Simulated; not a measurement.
# C on a two-dimensional sheet of ZnO of the honeycomb type: a line through a two-coordinate scan, part 2 of 4

How does the energy of C on a two-dimensional sheet of ZnO of the honeycomb type (2 atoms of substrate and one adsorbate in a 1 × 1 cell) vary with height of C3 above the plane of Zn1, at position of C3 along the first surface vector, from above Zn1 = 0.55 Å?

DFT PBE+D3(BJ), scalar-relativistic, plane waves, PAW.

## (5) Grid point (0.55 Å, 1.77 Å)

Input file input.yaml:

```yaml
crystal:
  lattice:
    - [3.2718507662, 0.0, 0.0]
    - [-1.6359253831, 2.8335058809, 0.0]
    - [0.0, 0.0, 17.0]
  atoms:
    - { symbol: Zn, position: [0.3333333333, 0.6666666667, 0.2352941176] }
    - { symbol: O, position: [0.6666666667, 0.3333333333, 0.2352941176] }
    - { symbol: C, position: [0.5, 0.6666666667, 0.3394117647], spin: 2.0 }
basis:
  ecutwfc: 420
kpoints:
  mp_grid: { grid: [9, 9, 1] }
hamiltonian:
  xc: pbe
  pseudopotentials: { kind: paw, paw: { folder: soft_1 } }
  dispersion: d3bj
scf:
  occupations: { method: gaussian, width: 0.05 }
output:
  forces: true
  eigenvalues: true
  populations: true
magnetization:
  spin_polarized: true
efield:
  axis: 3
  dipole_correction: true
  ramp_width: 0.04
```

On the command line:

```bash
> dft run input.yaml --threads 1 --pin off --max-ram 3072MiB --backend cpu --events-out ev --progress --plain --runs-dir out
```

Output:

```text
[... 53 lines left out ...]
SCF 1 converged in 20 iterations: F = -4130.106322 eV  dr2 = 1.42e-9
SCF converged after 20 iterations
Magnetization: 1.8992 μB (11.9496 up, 10.0504 down)
Absolute magnetization: 1.9038 μB (∫|ρ↑−ρ↓|, with the PAW one-centre terms)
Spin contamination: 0.0132 ħ² per cell (⟨S²⟩ above its minimum at these occupations)
Per-site moments (μB) at R_I (Å): [(0.07684662751657989, 0.7639897923254247), (0.10241241404787571, 0.7792141171695787), (0.9228633781129731, 0.7639897923254247)]
Free energy (F): -4130.106322 eV
Harris-Foulkes:  -4130.106322 eV  (|F-HF|=1.45e-9)
Internal energy: -4130.104529 eV  (E = F + TS)
E sigma→0 (E₀):  -4130.105426 eV
Entropy (-TS):   -0.001794 eV (-0.598 meV/atom)
Fermi energy:    -1.976476 eV
Dipole field:    D = -0.136813 V/Å  (p = -0.119161 e·Å, saw-weighted, corrected)
Work function:   Φ+ = 5.7748 eV   Φ− = 3.4489 eV
Levels:          The Fermi level and band energies are counted from a zero that moves with the ramp; work functions are not
--- Per-component energies (eV) ---
  E_band       = -198.780017
  E_kinetic    = 390.562312
  E_local      = -11881.840890  (includes V_loc(G=0)·N_el)
  E_nonlocal   = 900.708541
  E_hartree    = 5528.260422
  E_xc         = -192.990439
  E_vxc        = -194.738753  (∫ρ·V_xc dr)
  E_paw        = -2158.537490  (= ΣΔE_a)
  E_vpaw       = -468.313949  (= ΣTr[D̂ρ^β])
  E_aug_tail   = 0.000514  (compensation charges beyond the density's cutoff)
  E_efield     = 0.008151  (sawtooth field / dipole correction)
  E_vefield    = -1.678814  (∫n·V_field dr)
  E_ewald      = 3284.079738
  E_disp       = -0.355387  (pairwise vdW)
  E_smearing   = -0.001794  (= −TS)
  E_closure    = -0.000000  (closes the sum)
  Σ components = -4130.106322   (vs F -4130.106322, Δ=0.00e0)
--- Forces (eV/Å), atoms counted from 1 ---
  atom   1  Zn    -1.08687261     0.03310976    -1.47836613
  atom   2  O     -0.12654075     0.45491573    -1.14493261
  atom   3  C      1.21340633    -0.48804312     2.62332799
  max |Σ_I F_I| component: 2.93e-5 eV/Å
--- Band table (eV; the first three rows and the last of 82) ---
  k-point 0 ↑: bands = ["-21.6132", "-13.3850", "-10.2364", "-10.1897", "-8.9259", "-8.9135", "-8.7807", "-6.1203", "-4.1724", "-4.0604", "-3.5723", "-1.7294", "-1.1878", "-0.1832", "1.6765", "2.9978"]
  k-point 1 ↑: bands = ["-21.5519", "-13.3249", "-10.2393", "-10.1273", "-9.0301", "-8.9234", "-8.6952", "-5.9889", "-4.8832", "-4.2852", "-3.0234", "-1.9622", "-1.3575", "0.0203", "1.9224", "3.2475"]
  k-point 2 ↑: bands = ["-21.3927", "-13.1663", "-10.2503", "-9.9089", "-9.2164", "-8.9288", "-8.5657", "-5.9576", "-5.6059", "-4.8176", "-2.7046", "-2.5617", "-1.4055", "0.4976", "2.6230", "3.9723"]
  k-point 40 ↓: bands = ["-20.9384", "-11.2611", "-9.9098", "-9.3164", "-9.1566", "-8.8575", "-8.1275", "-6.7103", "-5.8637", "-4.6553", "-1.6194", "-0.8874", "0.1279", "2.1814", "4.6376", "5.5335"]
--- Löwdin populations: 3 sites ---
  site symbol       q [e]    m [muB]
     0     Zn     10.4655     0.0323
     1      O      7.0850     0.1099
     2      C      4.2707     1.7335
  spilling = 0.008127 (of n_electrons = 22.000000)
```

It took 35 s on 1 thread of Arm Neoverse V2, shared host; peak memory 0.46 GiB.

Read from this run: work function 5.77 eV (top face), 3.45 eV (bottom face); dipole along +c -0.119 e·Å per cell.

## (6) Point (0.55 Å, 2.13 Å)

Changes to input.yaml since step 5:

```diff
@@ -8,3 +8,3 @@
     - { symbol: O, position: [0.6666666667, 0.3333333333, 0.2352941176] }
-    - { symbol: C, position: [0.5, 0.6666666667, 0.3394117647], spin: 2.0 }
+    - { symbol: C, position: [0.5, 0.6666666667, 0.3605882353], spin: 2.0 }
 basis:
```

On the command line:

```bash
> dft run input.yaml --threads 1 --pin off --max-ram 3072MiB --backend cpu --events-out ev --progress --plain --runs-dir out
```

Output:

```text
[... 49 lines left out ...]
SCF 1 converged in 15 iterations: F = -4130.510899 eV  dr2 = 4.93e-9
SCF converged after 15 iterations
Magnetization: 2.0000 μB (12.0000 up, 10.0000 down)
Absolute magnetization: 2.0074 μB (∫|ρ↑−ρ↓|, with the PAW one-centre terms)
Spin contamination: 0.0108 ħ² per cell (⟨S²⟩ above its minimum at these occupations)
Per-site moments (μB) at R_I (Å): [(0.04642003330813418, 0.7792141171695787), (0.11740846993601373, 0.7792141171695787), (1.1945362810697115, 0.9069618393340356)]
Free energy (F): -4130.510899 eV
Harris-Foulkes:  -4130.510899 eV  (|F-HF|=9.43e-9)
Internal energy: -4130.508745 eV  (E = F + TS)
E sigma→0 (E₀):  -4130.509822 eV
Entropy (-TS):   -0.002154 eV (-0.718 meV/atom)
Fermi energy:    -2.545401 eV
Dipole field:    D = -0.099774 V/Å  (p = -0.086900 e·Å, saw-weighted, corrected)
Work function:   Φ+ = 6.0338 eV   Φ− = 4.3376 eV
Levels:          The Fermi level and band energies are counted from a zero that moves with the ramp; work functions are not
--- Per-component energies (eV) ---
  E_band       = -188.456530
  E_kinetic    = 385.810314
  E_local      = -11486.850929  (includes V_loc(G=0)·N_el)
  E_nonlocal   = 902.535697
  E_hartree    = 5337.049322
  E_xc         = -191.162266
  E_vxc        = -192.298984  (∫ρ·V_xc dr)
  E_paw        = -2159.682740  (= ΣΔE_a)
  E_vpaw       = -470.276791  (= ΣTr[D̂ρ^β])
  E_aug_tail   = 0.000519  (compensation charges beyond the density's cutoff)
  E_efield     = 0.004335  (sawtooth field / dipole correction)
  E_vefield    = -1.478957  (∫n·V_field dr)
  E_ewald      = 3082.127671
  E_disp       = -0.340667  (pairwise vdW)
  E_smearing   = -0.002154  (= −TS)
  E_closure    = 0.000000  (closes the sum)
  Σ components = -4130.510899   (vs F -4130.510899, Δ=0.00e0)
--- Forces (eV/Å), atoms counted from 1 ---
  atom   1  Zn    -0.13959056     0.02931644     0.56471369
  atom   2  O      0.05675097     0.09657181    -0.77168192
  atom   3  C      0.08283977    -0.12589638     0.20696952
  max |Σ_I F_I| component: 8.13e-6 eV/Å
--- Band table (eV; the first three rows and the last of 82) ---
  k-point 0 ↑: bands = ["-21.0986", "-12.9688", "-9.6220", "-9.6060", "-8.2344", "-8.1685", "-8.1622", "-6.1470", "-3.7652", "-3.5207", "-3.4345", "-1.8588", "-1.5920", "-0.3214", "1.8701", "2.8774"]
  k-point 1 ↑: bands = ["-21.0405", "-12.8789", "-9.6359", "-9.5307", "-8.2755", "-8.2076", "-8.1536", "-5.9675", "-4.3987", "-3.7291", "-3.0975", "-2.1280", "-1.7636", "-0.0212", "2.1371", "3.1063"]
  k-point 2 ↑: bands = ["-20.8903", "-12.6352", "-9.6491", "-9.3008", "-8.4616", "-8.2025", "-8.1162", "-5.5772", "-5.3437", "-4.2636", "-3.0018", "-2.8015", "-1.9194", "0.6705", "2.8898", "3.7830"]
  k-point 40 ↓: bands = ["-20.4288", "-10.0488", "-9.3573", "-8.6988", "-8.5289", "-8.1797", "-7.7496", "-6.5214", "-5.3261", "-4.3790", "-2.0186", "-0.8408", "-0.2410", "2.4744", "4.9813", "5.6564"]
--- Löwdin populations: 3 sites ---
  site symbol       q [e]    m [muB]
     0     Zn     10.4980     0.0204
     1      O      7.1573     0.1269
     2      C      4.1788     1.8400
  spilling = 0.007541 (of n_electrons = 22.000000)
```

Wall time 32 s (1 thread of Arm Neoverse V2, shared host); peak memory 0.46 GiB.

From the log: work function 6.03 eV (top face), 4.34 eV (bottom face); dipole along +c -0.087 e·Å per cell.

## (7) The run at (0.55 Å, 2.53 Å)

Changes to input.yaml since step 6:

```diff
@@ -8,3 +8,3 @@
     - { symbol: O, position: [0.6666666667, 0.3333333333, 0.2352941176] }
-    - { symbol: C, position: [0.5, 0.6666666667, 0.3605882353], spin: 2.0 }
+    - { symbol: C, position: [0.5, 0.6666666667, 0.3841176471], spin: 2.0 }
 basis:
```

On the command line:

```bash
> dft run input.yaml --threads 1 --pin off --max-ram 3072MiB --backend cpu --events-out ev --progress --plain --runs-dir out
```

Output:

```text
[... 50 lines left out ...]
SCF 1 converged in 16 iterations: F = -4130.489458 eV  dr2 = 1.66e-8
SCF converged after 16 iterations
Magnetization: 2.0032 μB (12.0016 up, 9.9984 down)
Absolute magnetization: 2.0160 μB (∫|ρ↑−ρ↓|, with the PAW one-centre terms)
Spin contamination: 0.0099 ħ² per cell (⟨S²⟩ above its minimum at these occupations)
Per-site moments (μB) at R_I (Å): [(0.02256482266553284, 0.7792141171695787), (0.09561330098219993, 0.7792141171695787), (1.4261544442419625, 1.067591227318436)]
Free energy (F): -4130.489458 eV
Harris-Foulkes:  -4130.489458 eV  (|F-HF|=2.34e-8)
Internal energy: -4130.487986 eV  (E = F + TS)
E sigma→0 (E₀):  -4130.488722 eV
Entropy (-TS):   -0.001472 eV (-0.491 meV/atom)
Fermi energy:    -2.971014 eV
Dipole field:    D = -0.066867 V/Å  (p = -0.058239 e·Å, saw-weighted, corrected)
Work function:   Φ+ = 6.1917 eV   Φ− = 5.0549 eV
Levels:          The Fermi level and band energies are counted from a zero that moves with the ramp; work functions are not
--- Per-component energies (eV) ---
  E_band       = -182.751323
  E_kinetic    = 383.727558
  E_local      = -11076.699831  (includes V_loc(G=0)·N_el)
  E_nonlocal   = 903.408939
  E_hartree    = 5135.108774
  E_xc         = -190.241957
  E_vxc        = -191.022971  (∫ρ·V_xc dr)
  E_paw        = -2160.220236  (= ΣΔE_a)
  E_vpaw       = -471.211542  (= ΣTr[D̂ρ^β])
  E_aug_tail   = 0.000519  (compensation charges beyond the density's cutoff)
  E_efield     = 0.001947  (sawtooth field / dipole correction)
  E_vefield    = -1.180316  (∫n·V_field dr)
  E_ewald      = 2874.756201
  E_disp       = -0.329902  (pairwise vdW)
  E_smearing   = -0.001472  (= −TS)
  E_closure    = -0.000000  (closes the sum)
  Σ components = -4130.489458   (vs F -4130.489458, Δ=0.00e0)
--- Forces (eV/Å), atoms counted from 1 ---
  atom   1  Zn     0.00263581     0.01543514     0.55990582
  atom   2  O      0.06097216    -0.00597461    -0.38388627
  atom   3  C     -0.06361440    -0.00945761    -0.17605469
  max |Σ_I F_I| component: 3.51e-5 eV/Å
--- Band table (eV; the first three rows and the last of 82) ---
  k-point 0 ↑: bands = ["-20.7212", "-12.9141", "-9.2617", "-9.2573", "-7.8777", "-7.8028", "-7.8016", "-5.9768", "-3.8591", "-3.1352", "-3.1129", "-2.0304", "-1.9240", "-0.5253", "1.9905", "2.6764"]
  k-point 1 ↑: bands = ["-20.6644", "-12.8136", "-9.2824", "-9.1765", "-7.8991", "-7.8608", "-7.8059", "-5.7803", "-4.1087", "-3.3722", "-3.2415", "-2.3419", "-2.0540", "-0.0832", "2.2503", "2.8908"]
  k-point 2 ↑: bands = ["-20.5179", "-12.5395", "-9.3001", "-8.9453", "-8.0927", "-7.8315", "-7.8015", "-5.3512", "-4.9299", "-3.8842", "-3.3154", "-3.1188", "-2.2278", "0.8157", "2.9925", "3.5237"]
  k-point 40 ↓: bands = ["-20.1013", "-9.5551", "-9.0484", "-8.3658", "-8.2428", "-7.8413", "-7.5950", "-6.3248", "-4.9967", "-4.1122", "-2.3801", "-0.7687", "-0.5049", "2.6997", "4.9687", "5.5039"]
--- Löwdin populations: 3 sites ---
  site symbol       q [e]    m [muB]
     0     Zn     10.5222     0.0071
     1      O      7.2129     0.1028
     2      C      4.1001     1.8897
  spilling = 0.007486 (of n_electrons = 22.000000)
```

It took 31 s on 1 thread of Arm Neoverse V2, shared host; peak memory 0.46 GiB.

From the log: work function 6.19 eV (top face), 5.05 eV (bottom face); dipole along +c -0.058 e·Å per cell.

(Part 2 of 4 ends here.)
